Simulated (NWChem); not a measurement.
# bromotrifluoromethane (CBrF3); SMILES FC(F)(F)Br

Computed with NWChem. STO-3G and 3-21G are far too small for this property and stand as cheap habits. Structure relaxed at the PBE-D3(BJ)/def2-SVP level. Vertical excitations in the gas phase; the lowest state need not have the same character in each row.

For level Hartree-Fock/aug-cc-pVDZ, CIS:

```
Item                                      Result
----------------------------------------  ------
lowest excitation, singlet (eV)             6.84
lowest state with f > 0.02, singlet (eV)    9.51
oscillator strength of that bright state   0.141
orbital gap (eV)                           14.05
```

How do the values read with level Hartree-Fock/3-21G, CIS instead?

The lowest excitation, singlet (eV) is 7.16 and the lowest state with f > 0.02, singlet (eV) is 11.57. The oscillator strength of that bright state is 1.178. The orbital gap (eV) comes out as 15.51.
